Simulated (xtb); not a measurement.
# One shape, several levels: C2H5ClIn (SMILES [CH2][In]([CH3])[Cl])

Aim: a comparison of 3 runs (GFN2-xTB, GFN0-xTB, GFN1-xTB) of C2H5ClIn. 

The calculation is run with xtb 6.7.1.

1 further run of the same task is left out (set aside as unsound or not needed).

## (1) The structure to begin with

C2H5ClIn has 9 atoms, charge 0, and is taken as a doublet. As SMILES, `[CH2][In]([CH3])[Cl]`. One bond was lengthened or shortened from a relaxed shape.

Bond lengths: C1–In2 2.179 Å, In2–C3 2.565 Å, In2–Cl4 2.312 Å, C1–H5 1.082 Å, C1–H6 1.080 Å, C3–H7 1.088 Å, C3–H8 1.087 Å, C3–H9 1.088 Å. Some angles: C1–In2–C3 134.5°, C1–In2–Cl4 111.8°, C3–In2–Cl4 113.7°, In2–C1–H5 119.4°, In2–C1–H6 123.0°, In2–C3–H7 106.8°, In2–C3–H8 110.3°, In2–C3–H9 109.5°, H5–C1–H6 115.7°, H7–C3–H8 110.3°.

## (2) Energy and gradient at GFN2-xTB (run 1)

Input file .CHRG:

```
0
```

Input file .UHF:

```
1
```

Input file coord:

```
$coord angs
    -2.1122790     1.4202680     0.2692590  C
    -0.2376290     0.3887480     0.6832090  In
     1.3766000    -1.0348800    -0.7111400  C
     0.4213110     0.6543380     2.8834890  Cl
    -2.5875390     1.9936480     1.0536290  H
    -2.7312490     1.1959580    -0.5869010  H
     2.0949600    -1.4672600    -0.0174500  H
     0.8342100    -1.8201200    -1.2320300  H
     1.8888700    -0.4022800    -1.4327200  H
$end
```

The run is started by

```bash
$ xtb coord --grad | tee run.log
```

Standard output:

```text
* xtb version 6.7.1
[...]
          :  # basis functions                  33          :
[...]
          :  # electrons                        23          :
[...]
          :  Hamiltonian                  GFN2-xTB          :
[...]
          :  net charge                          0          :
          :  unpaired electrons                  1          :
[...]
   *** convergence criteria satisfied after 14 iterations ***
[...]
         ::                     SUMMARY                     ::
         :::::::::::::::::::::::::::::::::::::::::::::::::::::
         :: total energy             -12.506562963256 Eh    ::
         :: gradient norm              0.039752522382 Eh/a0 ::
         :: HOMO-LUMO gap              1.986224559169 eV    ::
         ::.................................................::
         :: SCC energy               -12.601927396757 Eh    ::
         :: -> isotropic ES            0.014035450306 Eh    ::
         :: -> anisotropic ES          0.000041239623 Eh    ::
         :: -> anisotropic XC          0.006001871017 Eh    ::
         :: -> dispersion             -0.004415018221 Eh    ::
         :: repulsion energy           0.095364433502 Eh    ::
         :: add. restraining           0.000000000000 Eh    ::
         :: total charge               0.000000000000 e     ::
         :::::::::::::::::::::::::::::::::::::::::::::::::::::
[...]
        12        1.0000           -0.3635368              -9.8923 (HOMO)
        13                         -0.2905444              -7.9061 (LUMO)
[...]
     #   Z          covCN         q      C6AA      α(0)
     1   6 C        2.706    -0.132    31.357     9.166
     2  49 In       2.262     0.157   316.709    36.600
     3   6 C        3.394    -0.147    27.516     8.122
     4  17 Cl       0.787    -0.236   106.475    15.785
     5   1 H        0.926     0.093     1.845     2.124
     6   1 H        0.926     0.077     2.008     2.216
     7   1 H        0.925     0.070     2.083     2.257
     8   1 H        0.925     0.059     2.215     2.327
     9   1 H        0.925     0.059     2.209     2.324
[...]
molecular dipole:
                 x           y           z       tot (Debye)
 q only:       -0.387      -0.158      -1.150
   full:       -0.468      -0.180      -1.152       3.194
molecular quadrupole (traceless):
[...]
          | TOTAL ENERGY              -12.506562963256 Eh   |
          | GRADIENT NORM               0.039752522382 Eh/α |
          | HOMO-LUMO GAP               1.986224559169 eV   |
           -------------------------------------------------
[...]
```

Standard error:

```text
normal termination of xtb
```

It took 0.051 s on 1 thread of Intel Xeon Platinum 8259CL at 2.50GHz (Skylake/Cascade Lake), shared host.

## (3) Energy and gradient at GFN0-xTB (run 2)

Input file geom.xyz:

```xyz
9

C     -2.112279     1.420268     0.269259
In    -0.237629     0.388748     0.683209
C      1.376600    -1.034880    -0.711140
Cl     0.421311     0.654338     2.883489
H     -2.587539     1.993648     1.053629
H     -2.731249     1.195958    -0.586901
H      2.094960    -1.467260    -0.017450
H      0.834210    -1.820120    -1.232030
H      1.888870    -0.402280    -1.432720
```

The run is started by

```bash
$ xtb geom.xyz --gfn 0 --json -c 0 -u 1 --grad | tee geom.out
```

Standard output:

```text
* xtb version 6.7.1
[...]
          :  # basis functions                  38          :
[...]
          :  # electrons                        23          :
[...]
 Zeroth order Hamiltonian       ...        0 min,  0.000 sec ( 11.681%)
[...]
         ::                     SUMMARY                     ::
         :::::::::::::::::::::::::::::::::::::::::::::::::::::
         :: total energy             -12.483275317124 Eh    ::
         :: gradient norm              0.028910829414 Eh/a0 ::
         :: HOMO-LUMO gap              1.679620123944 eV    ::
         ::.................................................::
         :: H0 energy                -12.521521826258 Eh    ::
         :: repulsion energy           0.106820164772 Eh    ::
         :: electrostat energy        -0.066731246178 Eh    ::
         :: -> Gsolv                   0.000000000000 Eh    ::
         ::    -> Gsasa                0.000000000000 Eh    ::
         ::    -> Gshift               0.000000000000 Eh    ::
         :: dispersion energy         -0.001842409460 Eh    ::
         :: short-range corr.          0.000000000000 Eh    ::
         :: add. restraining           0.000000000000 Eh    ::
         :: total charge               0.000000000000 e     ::
         :::::::::::::::::::::::::::::::::::::::::::::::::::::
[...]
        12        1.0000           -0.3819104             -10.3923 (HOMO)
        13                         -0.3201855              -8.7127 (LUMO)
[...]
     #   Z          covCN         q      C6AA      α(0)
     1   6 C        2.706    -0.512    46.510    11.127
     2  49 In       2.262     0.412   323.275    36.644
     3   6 C        3.394    -0.561    43.187    10.195
     4  17 Cl       0.787    -0.275   105.748    15.718
     5   1 H        0.926     0.206     1.070     1.618
     6   1 H        0.926     0.194     1.131     1.663
     7   1 H        0.925     0.184     1.181     1.699
     8   1 H        0.925     0.176     1.231     1.735
     9   1 H        0.925     0.177     1.223     1.729
[...]
          | TOTAL ENERGY              -12.483275317124 Eh   |
          | GRADIENT NORM               0.028910829414 Eh/α |
          | HOMO-LUMO GAP               1.679620123944 eV   |
           -------------------------------------------------
[...]
```

Standard error:

```text
normal termination of xtb
```

Wall time 0.042 s (1 thread of Intel Xeon Platinum 8259CL at 2.50GHz (Skylake/Cascade Lake), shared host).

## (4) Energy and gradient at GFN1-xTB (run 3)

Input file in.coord:

```
$coord angs
    -2.1122790     1.4202680     0.2692590  C
    -0.2376290     0.3887480     0.6832090  In
     1.3766000    -1.0348800    -0.7111400  C
     0.4213110     0.6543380     2.8834890  Cl
    -2.5875390     1.9936480     1.0536290  H
    -2.7312490     1.1959580    -0.5869010  H
     2.0949600    -1.4672600    -0.0174500  H
     0.8342100    -1.8201200    -1.2320300  H
     1.8888700    -0.4022800    -1.4327200  H
$end
```

The run is started by

```bash
$ xtb in.coord --gfn 1 --grad --uhf 1 > xtb.out 2> xtb.err
```

Standard output:

```text
* xtb version 6.7.1
[...]
          :  # basis functions                  38          :
[...]
          :  # electrons                        23          :
[...]
          :  Hamiltonian                  GFN1-xTB          :
[...]
          :  net charge                          0          :
          :  unpaired electrons                  1          :
[...]
   *** convergence criteria satisfied after 10 iterations ***
[...]
         ::                     SUMMARY                     ::
         :::::::::::::::::::::::::::::::::::::::::::::::::::::
         :: total energy             -12.599975457081 Eh    ::
         :: gradient norm              0.067176198990 Eh/a0 ::
         :: HOMO-LUMO gap              2.775900882892 eV    ::
         ::.................................................::
         :: SCC energy               -12.698273232275 Eh    ::
         :: -> electrostatic           0.005567220694 Eh    ::
         :: repulsion energy           0.100841396260 Eh    ::
         :: dispersion energy         -0.002543621066 Eh    ::
         :: halogen bond corr.         0.000000000000 Eh    ::
         :: add. restraining           0.000000000000 Eh    ::
         :: total charge               0.000000000000 e     ::
         :::::::::::::::::::::::::::::::::::::::::::::::::::::
[...]
        12        1.0000           -0.3764914             -10.2449 (HOMO)
        13                         -0.2744789              -7.4690 (LUMO)
[...]
     #   Z sym  total        # sym  WBO       # sym  WBO       # sym  WBO
 ---------------------------------------------------------------------------
     1   6 C    3.107 --     6 H    0.981     5 H    0.976     2 In   0.713
                             3 C    0.280     4 Cl   0.151
     2  49 In   2.214 --     4 Cl   0.847     1 C    0.713     3 C    0.579
     3   6 C    3.983 --     8 H    0.987     7 H    0.986     9 H    0.985
                             2 In   0.579     1 C    0.280     4 Cl   0.154
     4  17 Cl   1.162 --     2 In   0.847     3 C    0.154     1 C    0.151
     5   1 H    1.004 --     1 C    0.976
     6   1 H    1.006 --     1 C    0.981
     7   1 H    1.005 --     3 C    0.986
     8   1 H    1.007 --     3 C    0.987
     9   1 H    1.007 --     3 C    0.985
 ---------------------------------------------------------------------------
[...]
          | TOTAL ENERGY              -12.599975457081 Eh   |
          | GRADIENT NORM               0.067176198990 Eh/α |
          | HOMO-LUMO GAP               2.775900882892 eV   |
           -------------------------------------------------
[...]
```

Standard error:

```text
normal termination of xtb
```

It took 0.051 s on 1 thread of Intel Xeon Platinum 8259CL at 2.50GHz (Skylake/Cascade Lake), shared host.

## (5) All runs side by side

| run | level | energy (Eh) | dipole moment (D) | HOMO energy (eV) | LUMO energy (eV) | wall time |
| --- | --- | --- | --- | --- | --- | --- |
| 1 | GFN2-xTB | -12.506563 | 3.19 | -9.89 | -7.91 | 0.051 s |
| 2 | GFN0-xTB | -12.483275 | 3.27 | -10.39 | -8.71 | 0.042 s |
| 3 | GFN1-xTB | -12.599975 | 3.77 | -10.24 | -7.47 | 0.051 s |

## (6) Summary of results

| quantity | value |
| --- | --- |
| run 3: total energy | -12.59998 Eh |
| run 3: dipole moment | 3.77 D |
| run 3: HOMO energy (partly filled) | -10.24 eV |
| run 3: LUMO energy | -7.47 eV |
| run 3: dispersion energy | -6.68 kJ/mol |
| run 3: largest force on an atom | 2.803 eV/Å |

The dipole moment (its size) runs from 3.19 D (GFN2-xTB) to 3.77 D (GFN1-xTB). Force-field and semi-empirical energies have zeros of their own, so their totals don't compare. All runs together took 0.14 s, the longest 0.051 s.
